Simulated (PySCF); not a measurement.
**One shape, several levels: C2H7BPSi (SMILES C=CB[P][SiH3])**

Wanted: a comparison of 6 runs (UHF/STO-3G, UHF/3-21G, UHF/def2-SVP, UPBE/STO-3G, UB3LYP/6-31G*, UPBE0/def2-SVP) of C2H7BPSi. 

The calculation is run with PySCF 2.14.0.

### Step 1. Starting point

The species is C2H7BPSi (12 atoms), meant as a doublet with charge 0. SMILES: `C=CB[P][SiH3]`. The coordinates come from a GFN2-xTB relaxation. This is one conformer, not always the lowest.

Bond lengths: C1–C2 1.332 Å, C2–B3 1.550 Å, B3–P4 1.845 Å, P4–Si5 2.224 Å, C1–H6 1.080 Å, C1–H7 1.079 Å, C2–H8 1.086 Å, B3–H9 1.175 Å, Si5–H10 1.466 Å, Si5–H11 1.462 Å, Si5–H12 1.466 Å. Some angles: C1–C2–B3 125.6°, C2–B3–P4 122.7°, B3–P4–Si5 103.1°, C1–C2–H8 117.0°, B3–C2–H8 117.3°, C2–C1–H6 121.4°, C2–C1–H7 122.9°, C2–B3–H9 118.8°, P4–B3–H9 118.4°, P4–Si5–H10 112.3°.

### Step 2. Energy and gradient at UHF/STO-3G (run 1)

Input file run.py:

```python
import pyscf.grad
from pyscf import gto

mol = gto.Mole()
mol.atom = '''
C      2.668067     0.750448     2.297907
C      0.691678    -0.720723     2.810665
B     -2.079606    -0.188821     2.027166
P     -2.912578     1.861002    -0.667810
Si    -0.978387     0.006161    -3.905856
H      2.454868     2.488543     1.249544
H      4.560495     0.324901     2.929416
H      1.047418    -2.403316     3.929119
H     -3.720814    -1.004427     3.279469
H      1.718611    -0.407009    -3.422937
H     -1.310506     1.734353    -6.034897
H     -2.139246    -2.441092    -4.491785
'''
mol.verbose = 3
mol.spin = 1
mol.charge = 0
mol.basis = 'sto-3g'
mol.max_memory = 1860
mol.unit = 'bohr'
mol.build()

hf = mol.UHF()
hf.conv_tol = 1e-10
hf.kernel()
if not hf.converged:
    hf = hf.newton().run(hf.mo_coeff, hf.mo_occ)

e_final = hf.e_tot
print('Final energy', e_final)
grad = hf.Gradients().kernel()
hf.analyze()
```

Launch:

```sh
OMP_NUM_THREADS=1 python run.py
```

The program printed:

```text
converged SCF energy = -725.722098027831  <S^2> = 0.75683139  2S+1 = 2.0068198
Final energy -725.7220980278306
--------------- UHF gradients ---------------
         x                y                z
0 C     0.0232335150     0.0134914407    -0.0042729143
1 C    -0.0186279263    -0.0059865980    -0.0025132734
2 B     0.0041321975     0.0044812798    -0.0024564246
3 P    -0.0005099136    -0.0046642034     0.0133060108
4 Si     0.0001908865     0.0038167217     0.0006064316
5 H    -0.0019461919    -0.0028114163     0.0022483182
6 H    -0.0033648276    -0.0000768483    -0.0017836700
7 H    -0.0014926145    -0.0003742826     0.0000295797
8 H    -0.0080074449    -0.0005613313     0.0036462165
9 H     0.0218108321    -0.0042059678     0.0059107583
10 H    -0.0055569951     0.0170509421    -0.0124967960
11 H    -0.0098615172    -0.0201597366    -0.0022242368
----------------------------------------------
**** MO energy ****
                             alpha | beta                alpha | beta
MO #1   energy= -78.8361456522143  | -78.8265582305461  occ= 1 | 1
MO #2   energy= -67.9621758746707  | -67.9628991295032  occ= 1 | 1
MO #3   energy= -11.0286285249011  | -11.028435422997   occ= 1 | 1
MO #4   energy= -10.9904311949072  | -10.9898392463174  occ= 1 | 1
MO #5   energy= -7.37157449949606  | -7.37343010619609  occ= 1 | 1
MO #6   energy= -7.17363711916563  | -7.158751369248    occ= 1 | 1
MO #7   energy= -5.95040413813066  | -5.95169208787429  occ= 1 | 1
MO #8   energy= -5.01335250620791  | -4.98484328123426  occ= 1 | 1
MO #9   energy= -4.99324593124375  | -4.98329331243898  occ= 1 | 1
MO #10  energy= -4.99061011885939  | -4.96257626763986  occ= 1 | 1
[... 26 lines of this table left out ...]
MO #37  energy= 0.754967212768879  | 0.76041836499404   occ= 0 | 0
MO #38  energy= 0.791822721684226  | 0.794986187864275  occ= 0 | 0
MO #39  energy= 0.956286187424343  | 0.958405530849898  occ= 0 | 0
MO #40  energy= 1.03446589758338   | 1.03557941613228   occ= 0 | 0

To work with the spin densities directly, `use mulliken_meta_spin()` only printing them here.

 ** Mulliken spin pop alpha/beta on meta-lowdin orthogonal AOs **
 ** Mulliken Spin Density (per atom)  **
spin density of  0 C =      0.00760
spin density of  1 C =      0.01140
spin density of  2 B =     -0.03504
spin density of  3 P =      1.03563
spin density of  4 Si =     -0.06670
spin density of  5 H =     -0.00068
spin density of  6 H =     -0.00052
spin density of  7 H =      0.00096
spin density of  8 H =      0.01545
spin density of  9 H =      0.01807
spin density of  10 H =      0.00148
spin density of  11 H =      0.01234
 ** Mulliken pop alpha/beta on meta-lowdin orthogonal AOs **
 ** Mulliken atomic charges   ( Nelec_alpha | Nelec_beta ) **
charge of  0C =     -0.05395  (     3.03077      3.02317 )
charge of  1C =     -0.10207  (     3.05674      3.04533 )
charge of  2B =      0.00949  (     2.47774      2.51278 )
charge of  3P =      0.07184  (     7.98189      6.94627 )
charge of  4Si =      0.45780  (     6.73775      6.80445 )
charge of  5H =      0.03012  (     0.48460      0.48528 )
charge of  6H =      0.03687  (     0.48131      0.48182 )
charge of  7H =      0.02820  (     0.48638      0.48542 )
charge of  8H =     -0.06371  (     0.53958      0.52413 )
charge of  9H =     -0.13458  (     0.57632      0.55826 )
charge of  10H =     -0.13998  (     0.57073      0.56925 )
charge of  11H =     -0.14003  (     0.57618      0.56385 )
Dipole moment(X, Y, Z, Debye):  0.57711, -0.28617, -0.34389
```

It took 1.9 s on 1 thread of Intel Xeon 6975P-C (Granite Rapids), shared host; peak memory 0.12 GiB.

### Step 3. Energy and gradient at UHF/3-21G (run 2)

Input file run.py:

```python
from pyscf import gto

mol = gto.M(
    atom=[
    ('C', (1.411880, 0.397120, 1.216000)),
    ('C', (0.366020, -0.381390, 1.487340)),
    ('B', (-1.100480, -0.099920, 1.072730)),
    ('P', (-1.541270, 0.984800, -0.353390)),
    ('Si', (-0.517740, 0.003260, -2.066890)),
    ('H', (1.299060, 1.316880, 0.661230)),
    ('H', (2.413310, 0.171930, 1.550180)),
    ('H', (0.554270, -1.271780, 2.079200)),
    ('H', (-1.968970, -0.531520, 1.735420)),
    ('H', (0.909450, -0.215380, -1.811340)),
    ('H', (-0.693490, 0.917780, -3.193530)),
    ('H', (-1.132040, -1.291770, -2.376950)),
],
    verbose=4,
    max_memory=1860,
    spin=1,
    basis='3-21g',
)

hf = mol.UHF()
hf.conv_tol = 1e-10
hf.kernel()
if not hf.converged:
    hf = hf.newton().run(hf.mo_coeff, hf.mo_occ)

etot = hf.e_tot
print('Final energy', etot)
grad = hf.nuc_grad_method().kernel()
dip = hf.dip_moment()
pop, q = hf.mulliken_pop()
```

Launch:

```sh
OMP_NUM_THREADS=1 python run.py
```

The program printed:

```text
PySCF version 2.14.0

[... 148 lines left out ...]
converged SCF energy = -730.258924524656  <S^2> = 0.75766914  2S+1 = 2.0076545
Final energy -730.2589245246561
[... 1 line left out ...]
******** <class 'pyscf.grad.uhf.Gradients'> for <class 'pyscf.scf.uhf.UHF'> ********
unit = Eh/Bohr
--------------- UHF gradients ---------------
         x                y                z
0 C     0.0026190897    -0.0027714777     0.0008674989
1 C    -0.0089926855     0.0062079832    -0.0056508727
2 B    -0.0119680119     0.0118236666    -0.0235137130
[... 8 lines of this table left out ...]
11 H     0.0037298443     0.0070780094     0.0023304015
----------------------------------------------
Dipole moment(X, Y, Z, Debye):  1.79933, -1.29191,  0.01439
 ** Mulliken pop       alpha | beta **
pop of  0 C 1s        0.99377 | 0.99374
pop of  0 C 2s        0.20106 | 0.20040
pop of  0 C 3s        0.49234 | 0.48508
[... 64 lines of this table left out ...]
In total            27.00000 | 26.00000
 ** Mulliken atomic charges   ( Nelec_alpha | Nelec_beta ) **
charge of  0C =     -0.38306  (     3.21819      3.16487 )
charge of  1C =     -0.56576  (     3.27199      3.29377 )
charge of  2B =      0.18158  (     2.35088      2.46754 )
[... 8 lines of this table left out ...]
charge of  11H =     -0.16165  (     0.59489      0.56675 )
```

Run time: 2.4 s. Hardware: 1 thread of Intel Xeon 6975P-C (Granite Rapids), shared host; peak memory 0.14 GiB.

Runs 3 to 5 aren't shown in full; the table further down has their settings and results.

### Step 4. Energy and forces at UPBE0/def2-SVP (run 6)

Input file job.py:

```python
from pyscf import gto, dft

molecule = gto.Mole()
molecule.atom = [
    ('C', (1.411880, 0.397120, 1.216000)),
    ('C', (0.366020, -0.381390, 1.487340)),
    ('B', (-1.100480, -0.099920, 1.072730)),
    ('P', (-1.541270, 0.984800, -0.353390)),
    ('Si', (-0.517740, 0.003260, -2.066890)),
    ('H', (1.299060, 1.316880, 0.661230)),
    ('H', (2.413310, 0.171930, 1.550180)),
    ('H', (0.554270, -1.271780, 2.079200)),
    ('H', (-1.968970, -0.531520, 1.735420)),
    ('H', (0.909450, -0.215380, -1.811340)),
    ('H', (-0.693490, 0.917780, -3.193530)),
    ('H', (-1.132040, -1.291770, -2.376950)),
]
molecule.basis = 'def2-svp'
molecule.verbose = 4
molecule.spin = 1
molecule.max_memory = 1860
molecule.build()

mf = dft.UKS(molecule, xc='pbe0')
mf.conv_tol = 1e-10
mf.grids.level = 5
mf.kernel()
if not mf.converged:
    mf = mf.newton().run(mf.mo_coeff, mf.mo_occ)

etot = mf.e_tot
print('Final energy', etot)
grad = mf.nuc_grad_method().kernel()
mf.analyze()
```

Launch:

```sh
OMP_NUM_THREADS=1 python job.py
```

The program printed:

```text
PySCF version 2.14.0

[... 126 lines left out ...]
Final energy -735.3876142469485
[... 14 lines left out ...]
Nuclear Repulsion Energy =             237.746224796400327
[... 1 line left out ...]
Two-electron Energy =                  512.201457969538637
[... 1 line left out ...]
DFT Exchange-Correlation Energy =      -61.257213620625770
[... 4 lines left out ...]
MO #2   energy= -66.2445571203153  | -66.2446731241616  occ= 1 | 1
[... 2 lines left out ...]
MO #113 energy= 3.28083893569034   | 3.28182897635932   occ= 0 | 0
[... 144 lines left out ...]
Dipole moment(X, Y, Z, Debye):  1.33294, -0.68754, -0.01944
```

Wall time 66 s (1 thread of Intel Xeon 6975P-C (Granite Rapids), shared host); peak memory 1.2 GiB.

### Step 5. All runs side by side

```
run                                level  integration grid  Cartesian functions  energy (Eh)  dipole moment (D)  HOMO energy (eV)  LUMO energy (eV)  wall time
  1                           UHF/STO-3G                 –                   no  -725.722098               0.73             -6.35              5.03      1.9 s
  2                            UHF/3-21G                 –                   no  -730.258925               2.22             -9.17              0.32      2.4 s
  3                         UHF/def2-SVP                 –                   no  -733.844220               1.60             -9.42              0.52       12 s
  4                          UPBE/STO-3G                 5                   no  -727.088506               1.14             -2.48             -0.95       19 s
  5  UB3LYP/6-31G* (Cartesian functions)                 5                  yes  -736.059813               1.63             -6.41             -3.62       55 s
  6                       UPBE0/def2-SVP                 5                   no  -735.387614               1.50             -6.87             -3.48       66 s
```

### Step 6. Summary of results

| quantity | value |
| --- | --- |
| run 6: total energy | -735.38761 Eh |
| run 6: dipole moment | 1.50 D |
| run 6: HOMO energy (highest over α and β) | -6.87 eV |
| run 6: LUMO energy (lowest over α and β) | -3.48 eV |
| run 6: ⟨S²⟩ | 0.755 |
| run 6: largest force on an atom | 0.982 eV/Å |

**Reading.** The dipole moment (its size) runs from 0.73 D (UHF/STO-3G) to 2.22 D (UHF/3-21G). Totals of different functionals can't be ranked against each other. In runs 1, 4 the basis is minimal, so the values are rough. All runs together took 2.6 min, the longest 66 s.
